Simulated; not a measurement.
**Filling a parabolic well with ω = 0.895 hartree*: electrons 14 to 17**

Aim: add electrons one at a time to a parabolic well with ω = 0.895 hartree*, try the lowest free levels for each, keep the configuration of least energy, and see where shells close.

Program: a radial solver, version 2. Model: non-relativistic spin-polarised Kohn-Sham, LDA (Slater exchange, Perdew-Wang correlation), spherically averaged shells. All values are calculated.

**1. The model**

| Property | Result |
| --- | --- |
| well | a parabolic well with ω = 0.895 hartree* |
| functional | LDA (Slater exchange, Perdew-Wang correlation) |
| levels | named by radial order: 1s, 1p, 1d, 2s, 1f and so on |
| units | effective atomic units, hartree* and bohr* |
| configuration carried in | 1s2 1p6 1d(up 5, down 0) (N = 13, energy 66.089925) |

**2. N = 14**

Trying: add 1d down. Settings of this run:

```ini
kind = parabolic
xc = PW
omega = 0.895  # hartree
z = 0  # e
electrons = 14
background = 0  # e
configuration = 1s2 1p6 1d(up 5, down 1)
```

On the command line:

```sh
$ python run_model.py task.json out
```

task.json names the series; the program runs every candidate in turn, and a move starts from the lowest state found so far. In the records, mag is the spin moment and err the last SCF error; their hartree and bohr are effective units.

Results of the run (chosen fields of its result record, rounded):

```text
{
  "status": "converged",
  "energy_total [hartree]": 74.4412553,
  "energy_kinetic [hartree]": 10.81983,
  "energy_external [hartree]": 28.56224,
  "energy_hartree [hartree]": 40.7994,
  "energy_xc [hartree]": -5.740208,
  "energy_background [hartree]": 0.0,
  "orbitals [level, occupation, hartree, mean radius in bohr]": [
    ["1s up", 1, 7.46414, 1.67397],
    ["1p up", 3, 7.92446, 2.0924],
    ["1d up", 5, 8.4464, 2.39021],
    ["1s down", 1, 7.51475, 1.64606],
    ["1p down", 3, 7.98976, 2.08391],
    ["1d down", 1, 8.51556, 2.39347]
  ],
  "r2_mean [bohr^2]": 5.093873,
  "mag [bohr magneton]": 4,
  "err": 1.3e-10
}
```

Trying: add 2s up. Changed: configuration = 1s2 1p6 1d(up 5, down 0) 2s(up 1, down 0).

Result:

```text
{
  "status": "converged",
  "energy_total [hartree]": 74.4807233,
  "energy_kinetic [hartree]": 10.83707,
  "energy_external [hartree]": 28.57508,
  "energy_hartree [hartree]": 40.85525,
  "energy_xc [hartree]": -5.786682,
  "energy_background [hartree]": 0.0,
  "orbitals [level, occupation, hartree, mean radius in bohr]": [
    ["1s up", 1, 7.46814, 1.69778],
    ["1p up", 3, 7.91613, 2.10532],
    ["1d up", 5, 8.43193, 2.39579],
    ["2s up", 1, 8.56499, 2.07497],
    ["1s down", 1, 7.56166, 1.69107],
    ["1p down", 3, 8.01336, 2.09903]
  ],
  "r2_mean [bohr^2]": 5.096164,
  "mag [bohr magneton]": 6,
  "err": 2.6e-10
}
```

Trying: add 2s down. Changed: configuration = 1s2 1p6 1d(up 5, down 0) 2s(up 0, down 1).

Result:

```text
{
  "status": "converged",
  "energy_total [hartree]": 74.5358044,
  "energy_kinetic [hartree]": 10.83462,
  "energy_external [hartree]": 28.59666,
  "energy_hartree [hartree]": 40.83716,
  "energy_xc [hartree]": -5.732633,
  "energy_background [hartree]": 0.0,
  "orbitals [level, occupation, hartree, mean radius in bohr]": [
    ["1s up", 1, 7.49052, 1.72451],
    ["1p up", 3, 7.92559, 2.10902],
    ["1d up", 5, 8.43978, 2.39414],
    ["1s down", 1, 7.53036, 1.66204],
    ["1p down", 3, 7.99659, 2.09584],
    ["2s down", 1, 8.61565, 2.09844]
  ],
  "r2_mean [bohr^2]": 5.100012,
  "mag [bohr magneton]": 4,
  "err": 1.4e-09
}
```

Trying: move 1d down to 2s up: the same state as a run above.

Trying: move 1d down to 2s down: the same state as a run above.

Trying: move 1d up to 1d down. Changed: configuration = 1s2 1p6 1d(up 4, down 2).

Result:

```text
{
  "status": "converged",
  "energy_total [hartree]": 74.4927617,
  "energy_kinetic [hartree]": 10.81142,
  "energy_external [hartree]": 28.58013,
  "energy_hartree [hartree]": 40.78765,
  "energy_xc [hartree]": -5.686452,
  "energy_background [hartree]": 0.0,
  "orbitals [level, occupation, hartree, mean radius in bohr]": [
    ["1s up", 1, 7.47435, 1.66773],
    ["1p up", 3, 7.93791, 2.09059],
    ["1d up", 4, 8.46068, 2.39093],
    ["1s down", 1, 7.49946, 1.65408],
    ["1p down", 3, 7.97019, 2.08657],
    ["1d down", 2, 8.49477, 2.39267]
  ],
  "r2_mean [bohr^2]": 5.097065,
  "mag [bohr magneton]": 2,
  "err": 6.1e-11
}
```

Trying: move 1d up to 2s up. Changed: configuration = 1s2 1p6 1d(up 4, down 1) 2s(up 1, down 0).

Result:

```text
{
  "status": "converged",
  "energy_total [hartree]": 74.5622291,
  "energy_kinetic [hartree]": 10.82521,
  "energy_external [hartree]": 28.60399,
  "energy_hartree [hartree]": 40.8354,
  "energy_xc [hartree]": -5.702376,
  "energy_background [hartree]": 0.0,
  "orbitals [level, occupation, hartree, mean radius in bohr]": [
    ["1s up", 1, 7.47727, 1.69149],
    ["1p up", 3, 7.92841, 2.10364],
    ["1d up", 4, 8.44496, 2.39663],
    ["2s up", 1, 8.57191, 2.0785],
    ["1s down", 1, 7.54344, 1.69961],
    ["1p down", 3, 7.99082, 2.102],
    ["1d down", 1, 8.50817, 2.39771]
  ],
  "r2_mean [bohr^2]": 5.101319,
  "mag [bohr magneton]": 4,
  "err": 2.5e-10
}
```

| candidate | configuration | above the lowest (hartree*) |
| --- | --- | --- |
| add 1d down | 1s2 1p6 1d(up 5, down 1) | lowest |
| add 2s up | 1s2 1p6 1d(up 5, down 0) 2s(up 1, down 0) | 0.0395 |
| add 2s down | 1s2 1p6 1d(up 5, down 0) 2s(up 0, down 1) | 0.0945 |
| move 1d down to 2s up | 1s2 1p6 1d(up 5, down 0) 2s(up 1, down 0) | 0.0395 |
| move 1d down to 2s down | 1s2 1p6 1d(up 5, down 0) 2s(up 0, down 1) | 0.0945 |
| move 1d up to 1d down | 1s2 1p6 1d(up 4, down 2) | 0.0515 |
| move 1d up to 2s up | 1s2 1p6 1d(up 4, down 1) 2s(up 1, down 0) | 0.121 |

Kept: 1s2 1p6 1d(up 5, down 1).

**3. Electron number 15**

Trying: add 1d down. Settings of this run:

```ini
kind = parabolic
xc = PW
omega = 0.895  # hartree
z = 0  # e
electrons = 15
background = 0  # e
configuration = 1s2 1p6 1d(up 5, down 2)
```

Results of the run (chosen fields of its result record, rounded):

```text
{
  "status": "converged",
  "energy_total [hartree]": 83.1206433,
  "energy_kinetic [hartree]": 11.57283,
  "energy_external [hartree]": 31.7197,
  "energy_hartree [hartree]": 45.9759,
  "energy_xc [hartree]": -6.147793,
  "energy_background [hartree]": 0.0,
  "orbitals [level, occupation, hartree, mean radius in bohr]": [
    ["1s up", 1, 7.83231, 1.68901],
    ["1p up", 3, 8.28425, 2.11615],
    ["1d up", 5, 8.79452, 2.41751],
    ["1s down", 1, 7.86822, 1.66912],
    ["1p down", 3, 8.33025, 2.11057],
    ["1d down", 2, 8.84293, 2.42029]
  ],
  "r2_mean [bohr^2]": 5.279852,
  "mag [bohr magneton]": 3,
  "err": 8.3e-11
}
```

Trying: add 2s up. Changed: configuration = 1s2 1p6 1d(up 5, down 1) 2s(up 1, down 0).

Result:

```text
{
  "status": "converged",
  "energy_total [hartree]": 83.174933,
  "energy_kinetic [hartree]": 11.58957,
  "energy_external [hartree]": 31.73871,
  "energy_hartree [hartree]": 46.01972,
  "energy_xc [hartree]": -6.173074,
  "energy_background [hartree]": 0.0,
  "orbitals [level, occupation, hartree, mean radius in bohr]": [
    ["1s up", 1, 7.83571, 1.71315],
    ["1p up", 3, 8.27552, 2.12909],
    ["1d up", 5, 8.77985, 2.42295],
    ["2s up", 1, 8.90539, 2.0949],
    ["1s down", 1, 7.91215, 1.71629],
    ["1p down", 3, 8.35074, 2.12644],
    ["1d down", 1, 8.85624, 2.42541]
  ],
  "r2_mean [bohr^2]": 5.283017,
  "mag [bohr magneton]": 5,
  "err": 3.3e-10
}
```

Trying: add 2s down. Changed: configuration = 1s2 1p6 1d(up 5, down 1) 2s(up 0, down 1).

Result:

```text
{
  "status": "converged",
  "energy_total [hartree]": 83.215791,
  "energy_kinetic [hartree]": 11.58795,
  "energy_external [hartree]": 31.7547,
  "energy_hartree [hartree]": 46.00633,
  "energy_xc [hartree]": -6.133182,
  "energy_background [hartree]": 0.0,
  "orbitals [level, occupation, hartree, mean radius in bohr]": [
    ["1s up", 1, 7.85869, 1.74133],
    ["1p up", 3, 8.2853, 2.13319],
    ["1d up", 5, 8.78788, 2.42142],
    ["1s down", 1, 7.88281, 1.68598],
    ["1p down", 3, 8.33598, 2.12237],
    ["1d down", 1, 8.84315, 2.42777],
    ["2s down", 1, 8.94328, 2.11277]
  ],
  "r2_mean [bohr^2]": 5.285678,
  "mag [bohr magneton]": 3,
  "err": 1.6e-09
}
```

Trying: move 1d down to 2s up: the same state as a run above.

Trying: move 1d down to 2s down: the same state as a run above.

Trying: move 1d up to 1d down. Changed: configuration = 1s2 1p6 1d(up 4, down 3).

Result:

```text
{
  "status": "converged",
  "energy_total [hartree]": 83.1527878,
  "energy_kinetic [hartree]": 11.56774,
  "energy_external [hartree]": 31.73089,
  "energy_hartree [hartree]": 45.96843,
  "energy_xc [hartree]": -6.114268,
  "energy_background [hartree]": 0.0,
  "orbitals [level, occupation, hartree, mean radius in bohr]": [
    ["1s up", 1, 7.84282, 1.68284],
    ["1p up", 3, 8.29787, 2.11446],
    ["1d up", 4, 8.80886, 2.41836],
    ["1s down", 1, 7.85474, 1.6763],
    ["1p down", 3, 8.31309, 2.11267],
    ["1d down", 3, 8.82487, 2.41931]
  ],
  "r2_mean [bohr^2]": 5.281714,
  "mag [bohr magneton]": 1,
  "err": 1.2e-10
}
```

Trying: move 1d up to 2s up. Changed: configuration = 1s2 1p6 1d(up 4, down 2) 2s(up 1, down 0).

Result:

```text
{
  "status": "converged",
  "energy_total [hartree]": 83.2343648,
  "energy_kinetic [hartree]": 11.58145,
  "energy_external [hartree]": 31.75988,
  "energy_hartree [hartree]": 46.00486,
  "energy_xc [hartree]": -6.111822,
  "energy_background [hartree]": 0.0,
  "orbitals [level, occupation, hartree, mean radius in bohr]": [
    ["1s up", 1, 7.84529, 1.70694],
    ["1p up", 3, 8.28811, 2.12751],
    ["1d up", 4, 8.79311, 2.42388],
    ["2s up", 1, 8.91279, 2.09855],
    ["1s down", 1, 7.89624, 1.72366],
    ["1p down", 3, 8.33127, 2.12865],
    ["1d down", 2, 8.83581, 2.42441]
  ],
  "r2_mean [bohr^2]": 5.28654,
  "mag [bohr magneton]": 3,
  "err": 3.1e-10
}
```

| candidate | configuration | above the lowest (hartree*) |
| --- | --- | --- |
| add 1d down | 1s2 1p6 1d(up 5, down 2) | lowest |
| add 2s up | 1s2 1p6 1d(up 5, down 1) 2s(up 1, down 0) | 0.0543 |
| add 2s down | 1s2 1p6 1d(up 5, down 1) 2s(up 0, down 1) | 0.0951 |
| move 1d down to 2s up | 1s2 1p6 1d(up 5, down 1) 2s(up 1, down 0) | 0.0543 |
| move 1d down to 2s down | 1s2 1p6 1d(up 5, down 1) 2s(up 0, down 1) | 0.0951 |
| move 1d up to 1d down | 1s2 1p6 1d(up 4, down 3) | 0.0321 |
| move 1d up to 2s up | 1s2 1p6 1d(up 4, down 2) 2s(up 1, down 0) | 0.114 |

Kept: 1s2 1p6 1d(up 5, down 2).

**4. Electron number 16**

Trying: add 1d down. Settings of this run:

```ini
kind = parabolic
xc = PW
omega = 0.895  # hartree
z = 0  # e
electrons = 16
background = 0  # e
configuration = 1s2 1p6 1d(up 5, down 3)
```

Results of the run (chosen fields of its result record, rounded):

```text
{
  "status": "converged",
  "energy_total [hartree]": 92.1264425,
  "energy_kinetic [hartree]": 12.29879,
  "energy_external [hartree]": 34.97619,
  "energy_hartree [hartree]": 51.42224,
  "energy_xc [hartree]": -6.570775,
  "energy_background [hartree]": 0.0,
  "orbitals [level, occupation, hartree, mean radius in bohr]": [
    ["1s up", 1, 8.19474, 1.70357],
    ["1p up", 3, 8.63877, 2.13954],
    ["1d up", 5, 9.13791, 2.44445],
    ["1s down", 1, 8.21751, 1.69084],
    ["1p down", 3, 8.66776, 2.13621],
    ["1d down", 3, 9.16828, 2.44646]
  ],
  "r2_mean [bohr^2]": 5.458036,
  "mag [bohr magneton]": 2,
  "err": 6.4e-11
}
```

Trying: add 2s up. Changed: configuration = 1s2 1p6 1d(up 5, down 2) 2s(up 1, down 0).

Result:

```text
{
  "status": "converged",
  "energy_total [hartree]": 92.1927902,
  "energy_kinetic [hartree]": 12.31542,
  "energy_external [hartree]": 35.00031,
  "energy_hartree [hartree]": 51.45497,
  "energy_xc [hartree]": -6.57791,
  "energy_background [hartree]": 0.0,
  "orbitals [level, occupation, hartree, mean radius in bohr]": [
    ["1s up", 1, 8.19771, 1.72806],
    ["1p up", 3, 8.62978, 2.15248],
    ["1d up", 5, 9.12317, 2.44974],
    ["2s up", 1, 9.24148, 2.11463],
    ["1s down", 1, 8.25902, 1.73984],
    ["1p down", 3, 8.68586, 2.15263],
    ["1d down", 2, 9.1792, 2.45161]
  ],
  "r2_mean [bohr^2]": 5.4618,
  "mag [bohr magneton]": 4,
  "err": 3.9e-10
}
```

Trying: add 2s down. Changed: configuration = 1s2 1p6 1d(up 5, down 2) 2s(up 0, down 1).

Result:

```text
{
  "status": "converged",
  "energy_total [hartree]": 92.2214775,
  "energy_kinetic [hartree]": 12.3144,
  "energy_external [hartree]": 35.01153,
  "energy_hartree [hartree]": 51.44556,
  "energy_xc [hartree]": -6.550014,
  "energy_background [hartree]": 0.0,
  "orbitals [level, occupation, hartree, mean radius in bohr]": [
    ["1s up", 1, 8.22112, 1.75764],
    ["1p up", 3, 8.63975, 2.15699],
    ["1d up", 5, 9.13129, 2.44835],
    ["1s down", 1, 8.23127, 1.7085],
    ["1p down", 3, 8.67262, 2.14794],
    ["1d down", 2, 9.16786, 2.45343],
    ["2s down", 1, 9.26825, 2.12751]
  ],
  "r2_mean [bohr^2]": 5.463552,
  "mag [bohr magneton]": 2,
  "err": 3.5e-10
}
```

Trying: move 1d down to 2s up: the same state as a run above.

Trying: move 1d down to 2s down: the same state as a run above.

Trying: move 1d up to 1d down. Changed: configuration = 1s2 1p6 1d(up 4, down 4).

Result:

```text
{
  "status": "converged",
  "energy_total [hartree]": 92.1416,
  "energy_kinetic [hartree]": 12.29646,
  "energy_external [hartree]": 34.98147,
  "energy_hartree [hartree]": 51.41864,
  "energy_xc [hartree]": -6.554974,
  "energy_background [hartree]": 0.0,
  "orbitals [level, occupation, hartree, mean radius in bohr]": [
    ["1s up", 1, 8.20546, 1.69743],
    ["1p up", 3, 8.65248, 2.13795],
    ["1d up", 4, 9.15228, 2.44541],
    ["1s down", 1, 8.20546, 1.69743],
    ["1p down", 3, 8.65248, 2.13795],
    ["1d down", 4, 9.15228, 2.44541]
  ],
  "r2_mean [bohr^2]": 5.458861,
  "mag [bohr magneton]": 0,
  "err": 1.5e-10
}
```

Trying: move 1d up to 2s up. Changed: configuration = 1s2 1p6 1d(up 4, down 3) 2s(up 1, down 0).

Result:

```text
{
  "status": "converged",
  "energy_total [hartree]": 92.2331516,
  "energy_kinetic [hartree]": 12.31038,
  "energy_external [hartree]": 35.01481,
  "energy_hartree [hartree]": 51.4445,
  "energy_xc [hartree]": -6.536535,
  "energy_background [hartree]": 0.0,
  "orbitals [level, occupation, hartree, mean radius in bohr]": [
    ["1s up", 1, 8.20757, 1.7219],
    ["1p up", 3, 8.64254, 2.15101],
    ["1d up", 4, 9.13654, 2.45078],
    ["2s up", 1, 9.24918, 2.11841],
    ["1s down", 1, 8.24493, 1.74638],
    ["1p down", 3, 8.66873, 2.15432],
    ["1d down", 3, 9.16137, 2.45048]
  ],
  "r2_mean [bohr^2]": 5.464063,
  "mag [bohr magneton]": 2,
  "err": 3.9e-10
}
```

| candidate | configuration | above the lowest (hartree*) |
| --- | --- | --- |
| add 1d down | 1s2 1p6 1d(up 5, down 3) | lowest |
| add 2s up | 1s2 1p6 1d(up 5, down 2) 2s(up 1, down 0) | 0.0663 |
| add 2s down | 1s2 1p6 1d(up 5, down 2) 2s(up 0, down 1) | 0.0950 |
| move 1d down to 2s up | 1s2 1p6 1d(up 5, down 2) 2s(up 1, down 0) | 0.0663 |
| move 1d down to 2s down | 1s2 1p6 1d(up 5, down 2) 2s(up 0, down 1) | 0.0950 |
| move 1d up to 1d down | 1s2 1p6 1d(up 4, down 4) | 0.0152 |
| move 1d up to 2s up | 1s2 1p6 1d(up 4, down 3) 2s(up 1, down 0) | 0.107 |

The series goes on from 1s2 1p6 1d(up 5, down 3).

From the same record, its empty bound levels (hartree) and its density (bohr, e/bohr³):

```text
empty: [["2s up", 9.241], ["1f up", 9.6874], ["2p up", 9.8519], ["2s down", 9.2602], ["1f down", 9.7168], ["2p down", 9.8715]]
r: [0.09345, 0.3283, 0.5631, 0.7979, 1.033, 1.268, 1.502, 1.737, 1.972, 2.207, 2.442, 2.676, 2.911, 3.146, 3.381, 3.616, 3.851, 4.085, 4.32, 4.555]
n: [0.09693, 0.1029, 0.1153, 0.133, 0.1534, 0.1726, 0.1854, 0.1873, 0.1759, 0.152, 0.1197, 0.08541, 0.05463, 0.0312, 0.01586, 0.007155, 0.002864, 0.001022, 0.0003232, 9.069e-05]
```

**5. N = 17**

Trying: add 1d down. Settings of this run:

```ini
kind = parabolic
xc = PW
omega = 0.895  # hartree
z = 0  # e
electrons = 17
background = 0  # e
configuration = 1s2 1p6 1d(up 5, down 4)
```

Results of the run (chosen fields of its result record, rounded):

```text
{
  "status": "converged",
  "energy_total [hartree]": 101.456353,
  "energy_kinetic [hartree]": 12.99925,
  "energy_external [hartree]": 38.3316,
  "energy_hartree [hartree]": 57.13212,
  "energy_xc [hartree]": -7.00661,
  "energy_background [hartree]": 0.0,
  "orbitals [level, occupation, hartree, mean radius in bohr]": [
    ["1s up", 1, 8.55165, 1.71764],
    ["1p up", 3, 8.9882, 2.16257],
    ["1d up", 5, 9.47672, 2.47104],
    ["1s down", 1, 8.56251, 1.71147],
    ["1p down", 3, 9.00197, 2.16106],
    ["1d down", 4, 9.4911, 2.47209]
  ],
  "r2_mean [bohr^2]": 5.629787,
  "mag [bohr magneton]": 1,
  "err": 1.4e-09
}
```

Trying: add 2s up. Changed: configuration = 1s2 1p6 1d(up 5, down 3) 2s(up 1, down 0).

Result:

```text
{
  "status": "converged",
  "energy_total [hartree]": 101.532679,
  "energy_kinetic [hartree]": 13.01604,
  "energy_external [hartree]": 38.36005,
  "energy_hartree [hartree]": 57.1545,
  "energy_xc [hartree]": -6.997909,
  "energy_background [hartree]": 0.0,
  "orbitals [level, occupation, hartree, mean radius in bohr]": [
    ["1s up", 1, 8.55426, 1.74248],
    ["1p up", 3, 8.97902, 2.17552],
    ["1d up", 5, 9.46198, 2.47617],
    ["2s up", 1, 9.57328, 2.13417],
    ["1s down", 1, 8.60203, 1.76208],
    ["1p down", 3, 9.01819, 2.17786],
    ["1d down", 3, 9.50021, 2.47722]
  ],
  "r2_mean [bohr^2]": 5.633965,
  "mag [bohr magneton]": 3,
  "err": 4.7e-10
}
```

Trying: add 2s down. Changed: configuration = 1s2 1p6 1d(up 5, down 3) 2s(up 0, down 1).

Result:

```text
{
  "status": "converged",
  "energy_total [hartree]": 101.550721,
  "energy_kinetic [hartree]": 13.01546,
  "energy_external [hartree]": 38.36712,
  "energy_hartree [hartree]": 57.14857,
  "energy_xc [hartree]": -6.980426,
  "energy_background [hartree]": 0.0,
  "orbitals [level, occupation, hartree, mean radius in bohr]": [
    ["1s up", 1, 8.57803, 1.77344],
    ["1p up", 3, 8.98913, 2.18042],
    ["1d up", 5, 9.47013, 2.47492],
    ["1s down", 1, 8.57561, 1.72987],
    ["1p down", 3, 9.00615, 2.17275],
    ["1d down", 3, 9.49019, 2.47866],
    ["2s down", 1, 9.59019, 2.1425]
  ],
  "r2_mean [bohr^2]": 5.635003,
  "mag [bohr magneton]": 1,
  "err": 4.1e-10
}
```

Trying: move 1d down to 2s up: the same state as a run above.

Trying: move 1d down to 2s down: the same state as a run above.

Trying: move 1d up to 2s up. Changed: configuration = 1s2 1p6 1d(up 4, down 4) 2s(up 1, down 0).

Result:

```text
{
  "status": "converged",
  "energy_total [hartree]": 101.556251,
  "energy_kinetic [hartree]": 13.01359,
  "energy_external [hartree]": 38.36867,
  "energy_hartree [hartree]": 57.14801,
  "energy_xc [hartree]": -6.974018,
  "energy_background [hartree]": 0.0,
  "orbitals [level, occupation, hartree, mean radius in bohr]": [
    ["1s up", 1, 8.56433, 1.73635],
    ["1p up", 3, 8.99189, 2.17415],
    ["1d up", 4, 9.47539, 2.47732],
    ["2s up", 1, 9.58118, 2.13809],
    ["1s down", 1, 8.58939, 1.768],
    ["1p down", 3, 9.0029, 2.17922],
    ["1d down", 4, 9.48438, 2.47603]
  ],
  "r2_mean [bohr^2]": 5.635232,
  "mag [bohr magneton]": 1,
  "err": 4.6e-10
}
```

| candidate | configuration | above the lowest (hartree*) |
| --- | --- | --- |
| add 1d down | 1s2 1p6 1d(up 5, down 4) | lowest |
| add 2s up | 1s2 1p6 1d(up 5, down 3) 2s(up 1, down 0) | 0.0763 |
| add 2s down | 1s2 1p6 1d(up 5, down 3) 2s(up 0, down 1) | 0.0944 |
| move 1d down to 2s up | 1s2 1p6 1d(up 5, down 3) 2s(up 1, down 0) | 0.0763 |
| move 1d down to 2s down | 1s2 1p6 1d(up 5, down 3) 2s(up 0, down 1) | 0.0944 |
| move 1d up to 2s up | 1s2 1p6 1d(up 4, down 4) 2s(up 1, down 0) | 0.0999 |

The series goes on from 1s2 1p6 1d(up 5, down 4).

**6. Trends over these counts**

| N | configuration | unpaired | chemical potential (hartree*) | addition energy (hartree*) | rms radius (bohr*) |
| --- | --- | --- | --- | --- | --- |
| 14 | 1s2 1p6 1d(up 5, down 1) | 4 | 8.351 | 0.328 | 2.26 |
| 15 | 1s2 1p6 1d(up 5, down 2) | 3 | 8.679 | 0.326 | 2.30 |
| 16 | 1s2 1p6 1d(up 5, down 3) | 2 | 9.006 | 0.324 | 2.34 |
| 17 | 1s2 1p6 1d(up 5, down 4) | 1 | 9.330 | - | 2.37 |

Chemical potential E(N) - E(N-1); addition energy E(N+1) + E(N-1) - 2E(N).

Density of N = 17:

r (bohr*), 1000 × density and a bar:
```
     0.09      94.68 ###############
     0.45     105.81 #################
     0.81     130.55 #####################
     1.17     162.35 ##########################
     1.53     186.51 ##############################
     1.88     186.36 ##############################
     2.24     155.64 #########################
     2.60     105.01 #################
     2.96      55.66 #########
     3.31      22.70 ####
     3.67       7.06 #
     4.03       1.66 
     4.39       0.30 
     4.75       0.04
```

**7. What came out**

| quantity | value |
| --- | --- |
| closed shells at N | none in this range |
| most unpaired electrons | 4 at N = 14 |
| configuration at N = 17 | 1s2 1p6 1d(up 5, down 4) |

No closed-shell configuration falls in this range. The largest moment in range is 4, first at N = 14: exchange favours parallel spins in open shells. Spherical averaging forbids deformation, and the greedy search can miss a lower configuration.
